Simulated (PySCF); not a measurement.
# C₃H₁₀Si₂: NMR shifts at several levels of theory, part 2 of 2

PySCF 2.14.0. Atoms count from 0.

### 8 NMR shieldings: CAM-B3LYP/pcSseg-1

The job: settings as JSON, then the geometry in Å.

```
{"job": {"kind": "nmr", "xc": "CAM-B3LYP", "basis": "pcSseg-1", "pop": false}, "charge": 0, "multiplicity": 1}
C     -2.588417     0.875219    -0.520699
Si    -1.598193    -0.391894     0.454315
C      0.223303     0.060213     0.490388
C      1.192908    -0.671112    -0.088608
Si     3.009945    -0.215262    -0.069662
H     -2.479511     1.878238    -0.080378
H     -3.659265     0.620049    -0.523754
H     -2.240363     0.919420    -1.563876
H     -1.721954    -1.749192    -0.165332
H     -2.123190    -0.454953     1.856212
H      0.512068     0.989458     1.005879
H      0.905344    -1.600660    -0.602845
H      3.174265     1.111974     0.597188
H      3.553776    -0.142162    -1.462142
H      3.809264    -1.240849     0.671450
```

With the program's defaults for keys left out, this is: GIAO CAM-B3LYP/pcSseg-1 NMR shielding, non-relativistic, gas phase.

Standard output:

```text
coarse grid: 12712 points
cycle   1  E = -699.1385646378  dE =  3.075e-02  |g| = 3.283e-01  |ddm| = 3.261e+00
cycle   2  E = -699.1516858156  dE = -1.312e-02  |g| = 2.594e-01  |ddm| = 4.756e-01
cycle   3  E = -699.1684162920  dE = -1.673e-02  |g| = 2.841e-02  |ddm| = 2.198e-01
cycle   4  E = -699.1686690225  dE = -2.527e-04  |g| = 1.082e-02  |ddm| = 4.740e-02
cycle   5  E = -699.1686930653  dE = -2.404e-05  |g| = 3.575e-03  |ddm| = 1.167e-02
cycle   6  E = -699.1686963064  dE = -3.241e-06  |g| = 8.043e-04  |ddm| = 3.549e-03
final grid: 111200 points
cycle   7  E = -699.2031302456  dE = -1.122e-05  |g| = 3.114e-03  |ddm| = 8.405e-03
cycle   8  E = -699.2031305871  dE = -3.415e-07  |g| = 2.916e-03  |ddm| = 4.826e-03
cycle   9  E = -699.2031327259  dE = -2.139e-06  |g| = 2.937e-04  |ddm| = 2.201e-03
cycle  10  E = -699.2031327422  dE = -1.632e-08  |g| = 1.183e-04  |ddm| = 2.909e-04
cycle  11  E = -699.2031327458  dE = -3.534e-09  |g| = 3.264e-05  |ddm| = 1.193e-04
cycle  12  E = -699.2031327460  dE = -2.429e-10  |g| = 2.192e-06  |ddm| = 3.265e-05
converged SCF energy = -699.2031327460

GIAO shielding tensors (ppm)
atom      isotropic    diamagn.    paramagn.     s11        s22        s33       span
  0 C      187.960     252.511     -64.551    184.565    185.505    193.809      9.243
  1 Si     378.726     880.900    -502.174    335.940    388.033    412.204     76.264
  2 C       17.318     261.254    -243.936   -121.402     10.598    162.757    284.159
  3 C       25.917     258.842    -232.925   -105.571     16.657    166.666    272.237
  4 Si     410.412     878.807    -468.394    357.497    412.451    461.288    103.791
  5 H       31.033      30.527       0.506     26.834     28.668     37.599     10.765
  6 H       31.144      27.604       3.540     26.987     27.777     38.668     11.681
  7 H       31.142      31.441      -0.298     26.990     28.996     37.442     10.452
  8 H       27.216      30.213      -2.997     24.177     26.273     31.198      7.021
  9 H       26.999      29.262      -2.263     24.240     25.312     31.446      7.207
 10 H       24.275      34.134      -9.859     19.898     24.303     28.625      8.727
 11 H       24.459      33.300      -8.841     20.854     23.999     28.524      7.670
 12 H       27.382      28.642      -1.260     24.515     26.604     31.028      6.512
 13 H       27.168      28.056      -0.888     24.441     25.408     31.655      7.214
 14 H       27.159      27.631      -0.472     24.455     25.285     31.737      7.282
```

Wall time 14 s (1 thread of Arm Neoverse V2, shared host); peak memory 0.89 GiB.

Key values: δ C2 165.1, C3 156.5, C0 -5.5, Si1 -35.3, H10 7.05, H11 6.87 ppm.

### 9 NMR shieldings: wB97X-D/pcSseg-1

The job, as its differences from that of step 8:

```diff
@@ -1,2 +1,2 @@
-{"job": {"kind": "nmr", "xc": "CAM-B3LYP", "basis": "pcSseg-1", "pop": false}, "charge": 0, "multiplicity": 1}
+{"job": {"kind": "nmr", "xc": "wB97X-D", "basis": "pcSseg-1", "pop": false}, "charge": 0, "multiplicity": 1}
 C     -2.588417     0.875219    -0.520699
```

Method: GIAO wB97X-D/pcSseg-1 NMR shielding, non-relativistic, gas phase.

Standard output:

```text
coarse grid: 12712 points
cycle   1  E = -699.1588977156  dE =  3.709e-02  |g| = 2.833e-01  |ddm| = 3.255e+00
cycle   2  E = -699.1748389343  dE = -1.594e-02  |g| = 1.834e-01  |ddm| = 4.216e-01
cycle   3  E = -699.1832008977  dE = -8.362e-03  |g| = 2.833e-02  |ddm| = 1.621e-01
cycle   4  E = -699.1834975299  dE = -2.966e-04  |g| = 8.420e-03  |ddm| = 5.774e-02
cycle   5  E = -699.1835145255  dE = -1.700e-05  |g| = 2.933e-03  |ddm| = 1.201e-02
cycle   6  E = -699.1835171541  dE = -2.629e-06  |g| = 1.084e-03  |ddm| = 4.896e-03
final grid: 111200 points
cycle   7  E = -699.2187757639  dE = -1.099e-04  |g| = 3.530e-03  |ddm| = 2.960e-02
cycle   8  E = -699.2187781301  dE = -2.366e-06  |g| = 2.056e-03  |ddm| = 6.600e-03
cycle   9  E = -699.2187789343  dE = -8.042e-07  |g| = 7.296e-04  |ddm| = 1.899e-03
cycle  10  E = -699.2187790822  dE = -1.479e-07  |g| = 2.666e-04  |ddm| = 9.314e-04
cycle  11  E = -699.2187791020  dE = -1.982e-08  |g| = 6.063e-05  |ddm| = 3.659e-04
cycle  12  E = -699.2187791035  dE = -1.523e-09  |g| = 1.674e-05  |ddm| = 1.066e-04
cycle  13  E = -699.2187791037  dE = -2.019e-10  |g| = 3.109e-06  |ddm| = 5.252e-05
converged SCF energy = -699.2187791037

GIAO shielding tensors (ppm)
atom      isotropic    diamagn.    paramagn.     s11        s22        s33       span
  0 C      189.843     253.978     -64.135    186.738    187.095    195.696      8.958
  1 Si     387.208     881.175    -493.967    345.805    396.720    419.098     73.293
  2 C       22.354     261.981    -239.627   -113.148     14.730    165.480    278.629
  3 C       30.628     259.704    -229.076    -97.948     20.781    169.052    267.000
  4 Si     416.996     878.986    -461.990    365.875    419.424    465.689     99.814
  5 H       31.081      30.667       0.414     26.822     28.676     37.744     10.922
  6 H       31.194      27.645       3.549     26.977     27.783     38.822     11.846
  7 H       31.184      31.617      -0.433     26.963     29.010     37.579     10.616
  8 H       27.209      30.215      -3.006     24.124     26.257     31.246      7.122
  9 H       26.999      29.262      -2.263     24.208     25.285     31.503      7.295
 10 H       24.273      34.254      -9.981     19.952     24.278     28.590      8.638
 11 H       24.452      33.384      -8.932     20.889     23.984     28.483      7.594
 12 H       27.378      28.620      -1.241     24.465     26.599     31.071      6.606
 13 H       27.169      28.010      -0.841     24.419     25.396     31.692      7.273
 14 H       27.159      27.589      -0.430     24.431     25.274     31.773      7.342
```

Run time: 13 s. Hardware: 1 thread of Arm Neoverse V2, shared host; peak memory 0.88 GiB.

Key values: δ C2 162.2, C3 153.9, C0 -5.3, Si1 -34.3, H10 7.11, H11 6.93 ppm.

### 10 NMR shieldings: LC-wPBE/pcSseg-1

The job, as its differences from that of step 9:

```diff
@@ -1,2 +1,2 @@
-{"job": {"kind": "nmr", "xc": "wB97X-D", "basis": "pcSseg-1", "pop": false}, "charge": 0, "multiplicity": 1}
+{"job": {"kind": "nmr", "xc": "LC-wPBE", "basis": "pcSseg-1", "pop": false}, "charge": 0, "multiplicity": 1}
 C     -2.588417     0.875219    -0.520699
```

With the program's defaults for keys left out, this is: GIAO LC-wPBE/pcSseg-1 NMR shielding, non-relativistic, gas phase.

Standard output:

```text
coarse grid: 12712 points
cycle   1  E = -698.9352428867  dE =  7.528e-02  |g| = 2.741e-01  |ddm| = 3.240e+00
cycle   2  E = -698.9586265724  dE = -2.338e-02  |g| = 1.237e-01  |ddm| = 4.260e-01
cycle   3  E = -698.9622572937  dE = -3.631e-03  |g| = 3.814e-02  |ddm| = 1.378e-01
cycle   4  E = -698.9627313885  dE = -4.741e-04  |g| = 8.035e-03  |ddm| = 6.731e-02
cycle   5  E = -698.9627478998  dE = -1.651e-05  |g| = 2.759e-03  |ddm| = 1.306e-02
cycle   6  E = -698.9627503835  dE = -2.484e-06  |g| = 1.127e-03  |ddm| = 5.351e-03
final grid: 111200 points
cycle   7  E = -699.0051198161  dE = -3.400e-05  |g| = 5.678e-03  |ddm| = 2.090e-02
cycle   8  E = -699.0051225400  dE = -2.724e-06  |g| = 3.438e-03  |ddm| = 5.293e-03
cycle   9  E = -699.0051247519  dE = -2.212e-06  |g| = 3.946e-04  |ddm| = 2.257e-03
cycle  10  E = -699.0051247848  dE = -3.297e-08  |g| = 1.796e-04  |ddm| = 5.503e-04
cycle  11  E = -699.0051248027  dE = -1.781e-08  |g| = 6.048e-05  |ddm| = 3.108e-04
cycle  12  E = -699.0051248039  dE = -1.202e-09  |g| = 9.888e-06  |ddm| = 9.408e-05
cycle  13  E = -699.0051248039  dE = -7.958e-11  |g| = 1.390e-06  |ddm| = 4.520e-05
converged SCF energy = -699.0051248039

GIAO shielding tensors (ppm)
atom      isotropic    diamagn.    paramagn.     s11        s22        s33       span
  0 C      194.216     254.283     -60.067    190.722    191.746    200.180      9.458
  1 Si     392.378     881.151    -488.773    351.300    401.789    424.046     72.745
  2 C       22.326     262.461    -240.136   -118.835     13.443    172.369    291.205
  3 C       30.500     260.165    -229.665   -104.450     20.131    175.818    280.269
  4 Si     421.617     878.978    -457.361    370.564    424.524    469.764     99.200
  5 H       31.034      30.593       0.442     26.605     28.523     37.974     11.369
  6 H       31.152      27.591       3.561     26.784     27.628     39.045     12.261
  7 H       31.130      31.535      -0.404     26.730     28.870     37.790     11.060
  8 H       27.185      30.060      -2.875     24.014     26.235     31.308      7.294
  9 H       27.020      29.152      -2.132     24.203     25.252     31.606      7.402
 10 H       24.159      34.244     -10.085     19.783     24.084     28.611      8.827
 11 H       24.329      33.373      -9.044     20.674     23.803     28.510      7.836
 12 H       27.352      28.432      -1.080     24.319     26.599     31.139      6.820
 13 H       27.186      27.860      -0.675     24.409     25.379     31.769      7.360
 14 H       27.178      27.465      -0.287     24.429     25.255     31.849      7.421
```

It took 19 s on 1 thread of Arm Neoverse V2, shared host; peak memory 0.79 GiB.

Key values: δ C2 166.2, C3 158.1, C0 -5.7, Si1 -33.9, H10 7.17, H11 7.00 ppm.

### 11 NMR shieldings: PBE0/STO-3G

The job, as its differences from that of step 10:

```diff
@@ -1,2 +1,2 @@
-{"job": {"kind": "nmr", "xc": "LC-wPBE", "basis": "pcSseg-1", "pop": false}, "charge": 0, "multiplicity": 1}
+{"job": {"kind": "nmr", "xc": "PBE0", "basis": "STO-3G", "pop": true}, "charge": 0, "multiplicity": 1}
 C     -2.588417     0.875219    -0.520699
```

Method: GIAO PBE0/STO-3G NMR shielding, non-relativistic, gas phase.

Standard output:

```text
coarse grid: 12712 points
cycle   1  E = -690.8200316616  dE = -3.103e-01  |g| = 2.892e-01  |ddm| = 4.405e+00
cycle   2  E = -690.8321476873  dE = -1.212e-02  |g| = 2.253e-01  |ddm| = 7.709e-01
cycle   3  E = -690.8490588675  dE = -1.691e-02  |g| = 1.923e-02  |ddm| = 3.384e-01
cycle   4  E = -690.8491047011  dE = -4.583e-05  |g| = 1.550e-02  |ddm| = 4.074e-02
cycle   5  E = -690.8491724747  dE = -6.777e-05  |g| = 4.010e-03  |ddm| = 2.086e-02
cycle   6  E = -690.8491775079  dE = -5.033e-06  |g| = 3.253e-04  |ddm| = 5.280e-03
final grid: 111200 points
cycle   7  E = -690.8127522075  dE = -5.136e-06  |g| = 3.281e-03  |ddm| = 1.198e-02
cycle   8  E = -690.8127533676  dE = -1.160e-06  |g| = 2.754e-03  |ddm| = 8.588e-03
cycle   9  E = -690.8127558235  dE = -2.456e-06  |g| = 1.637e-04  |ddm| = 3.896e-03
cycle  10  E = -690.8127558315  dE = -7.953e-09  |g| = 5.825e-05  |ddm| = 2.702e-04
cycle  11  E = -690.8127558323  dE = -8.478e-10  |g| = 2.451e-05  |ddm| = 9.197e-05
converged SCF energy = -690.8127558323

GIAO shielding tensors (ppm)
atom      isotropic    diamagn.    paramagn.     s11        s22        s33       span
  0 C      236.514     245.992      -9.477    229.449    238.646    241.449     12.000
  1 Si     559.155     870.768    -311.613    528.077    561.294    588.095     60.018
  2 C      113.161     257.094    -143.933      9.772    110.227    219.485    209.712
  3 C      115.684     255.908    -140.223     13.741    113.141    220.170    206.429
  4 Si     583.527     868.689    -285.161    552.168    577.774    620.640     68.472
  5 H       32.551      30.775       1.776     27.009     29.730     40.914     13.905
  6 H       32.563      28.418       4.145     27.150     28.809     41.732     14.582
  7 H       32.645      31.531       1.114     27.152     30.129     40.654     13.502
  8 H       30.427      33.067      -2.641     26.407     28.864     36.009      9.603
  9 H       30.511      31.616      -1.105     26.877     27.872     36.783      9.905
 10 H       26.704      35.294      -8.590     24.302     24.910     30.901      6.599
 11 H       26.768      34.453      -7.685     24.623     24.824     30.856      6.233
 12 H       30.517      31.497      -0.981     26.560     29.305     35.686      9.126
 13 H       30.573      30.362       0.211     27.108     28.019     36.592      9.484
 14 H       30.565      29.590       0.975     27.141     27.893     36.662      9.521
```

Run time: 2.9 s. Hardware: 1 thread of Arm Neoverse V2, shared host; peak memory 0.39 GiB.

Key values: δ C2 121.5, C3 119.0, C0 -1.8, Si1 -41.6, H10 5.90, H11 5.84 ppm.

### 12 Shielding tensors: PBE0/6-31G

The job, as its differences from that of step 11:

```diff
@@ -1,2 +1,2 @@
-{"job": {"kind": "nmr", "xc": "PBE0", "basis": "STO-3G", "pop": true}, "charge": 0, "multiplicity": 1}
+{"job": {"kind": "nmr", "xc": "PBE0", "basis": "6-31G", "pop": true}, "charge": 0, "multiplicity": 1}
 C     -2.588417     0.875219    -0.520699
```

With the program's defaults for keys left out, this is: GIAO PBE0/6-31G NMR shielding, non-relativistic, gas phase.

Standard output:

```text
coarse grid: 12712 points
cycle   1  E = -698.7898495532  dE =  7.906e-02  |g| = 3.687e-01  |ddm| = 3.245e+00
cycle   2  E = -698.7816347245  dE =  8.215e-03  |g| = 3.998e-01  |ddm| = 7.581e-01
cycle   3  E = -698.8277027421  dE = -4.607e-02  |g| = 2.014e-02  |ddm| = 4.281e-01
cycle   4  E = -698.8277640603  dE = -6.132e-05  |g| = 1.710e-02  |ddm| = 4.341e-02
cycle   5  E = -698.8278438678  dE = -7.981e-05  |g| = 3.732e-03  |ddm| = 1.879e-02
cycle   6  E = -698.8278481590  dE = -4.291e-06  |g| = 4.003e-04  |ddm| = 4.739e-03
final grid: 111200 points
cycle   7  E = -698.7698613271  dE = -7.090e-06  |g| = 6.062e-03  |ddm| = 1.350e-02
cycle   8  E = -698.7698579257  dE =  3.401e-06  |g| = 6.981e-03  |ddm| = 1.354e-02
cycle   9  E = -698.7698720645  dE = -1.414e-05  |g| = 8.783e-05  |ddm| = 7.410e-03
cycle  10  E = -698.7698720666  dE = -2.109e-09  |g| = 5.959e-05  |ddm| = 2.218e-04
cycle  11  E = -698.7698720674  dE = -7.834e-10  |g| = 2.997e-05  |ddm| = 8.063e-05
converged SCF energy = -698.7698720674

GIAO shielding tensors (ppm)
atom      isotropic    diamagn.    paramagn.     s11        s22        s33       span
  0 C      204.169     252.446     -48.277    200.820    202.617    209.070      8.250
  1 Si     461.935     882.788    -420.853    420.024    471.129    494.650     74.626
  2 C       51.651     259.803    -208.152    -66.042     46.105    174.890    240.932
  3 C       59.300     258.432    -199.132    -51.993     51.686    178.206    230.199
  4 Si     485.223     881.958    -396.735    432.970    489.291    533.408    100.438
  5 H       32.256      30.182       2.074     27.370     29.886     39.512     12.142
  6 H       32.372      29.218       3.154     27.403     28.952     40.761     13.357
  7 H       32.358      30.423       1.935     27.443     30.222     39.410     11.967
  8 H       28.626      30.668      -2.041     25.285     27.463     33.131      7.846
  9 H       28.338      29.905      -1.567     25.131     26.369     33.514      8.383
 10 H       25.385      32.916      -7.531     22.370     24.322     29.463      7.093
 11 H       25.584      32.612      -7.028     23.493     23.942     29.316      5.823
 12 H       28.764      29.200      -0.436     25.584     27.800     32.908      7.324
 13 H       28.448      28.701      -0.253     25.237     26.496     33.611      8.373
 14 H       28.433      28.425       0.008     25.228     26.389     33.680      8.452
```

It took 5.2 s on 1 thread of Arm Neoverse V2, shared host; peak memory 0.47 GiB.

Key values: δ C2 147.9, C3 140.2, C0 -4.6, Si1 -17.2, H10 7.23, H11 7.03 ppm.

### 13 Comparing the runs: NMR shifts

Shifts (ppm) of some atoms, chosen among heavy atoms and hydrogens apart, means over like atoms, with basis size and wall time:

```csv
run,C2,C3,C0,H8,H12,Si1,Si4,functions,time
PBE0/pcSseg-1,162.3,153.6,-5.4,4.32,4.19,-34.2,-65.0,149,9.8 s
mPW1PW91/pcSseg-1,162.0,153.5,-5.2,4.28,4.16,-33.8,-64.0,149,10 s
WP04/pcSseg-1,158.8,151.3,-3.8,3.65,3.55,-34.4,-61.4,149,9.8 s
B97-2/pcSseg-1,157.9,149.5,-4.9,4.22,4.10,-33.7,-63.5,149,9.7 s
BHandHLYP/pcSseg-1,163.6,155.3,-4.8,4.13,4.02,-33.6,-63.6,149,9.5 s
CAM-B3LYP/pcSseg-1,165.1,156.5,-5.5,4.22,4.09,-35.3,-67.0,149,14 s
wB97X-D/pcSseg-1,162.2,153.9,-5.3,4.28,4.14,-34.3,-64.1,149,13 s
LC-wPBE/pcSseg-1,166.2,158.1,-5.7,4.22,4.09,-33.9,-63.1,149,19 s
PBE0/STO-3G,121.5,119.0,-1.8,2.14,2.05,-41.6,-65.9,43,2.9 s
PBE0/6-31G,147.9,140.2,-4.6,4.13,4.06,-17.2,-40.5,73,5.2 s
```

### 14 Results

What follows sums up all 2 parts.

```
                                                              quantity                                             value
                                                           point group                                                C1
                                  rotational constants (main isotopes)                              9.94, 1.00, 0.96 GHz
                                ¹³C shifts against TMS (PBE0/pcSseg-1)                            162.3, 153.6, -5.4 ppm
¹H shifts against TMS (PBE0/pcSseg-1, means over atoms taken as alike)                  7.17, 6.98, 4.32, 4.19, 0.24 ppm
                               ²⁹Si shifts against TMS (PBE0/pcSseg-1)                                  -34.2, -65.0 ppm
                                              range of the shift of C2                                121.5 to 166.2 ppm
                                         property runs in this session  10, of which 0 failed and 1 gave unsound results
```

Single values in the summary come from the first run of each kind that ended normally (PBE0/pcSseg-1), which need not be the best level. Relaxing lowered the energy by 0.131 eV in 5 steps; the close pair that moved most is Si4–H13, from 1.445 to 1.497 Å. Across the 10 runs the shift of C2 moves most, between 121.5 (PBE0/STO-3G) and 166.2 ppm (LC-wPBE/pcSseg-1). A minimal basis is unusable for shieldings, so that end is no result.
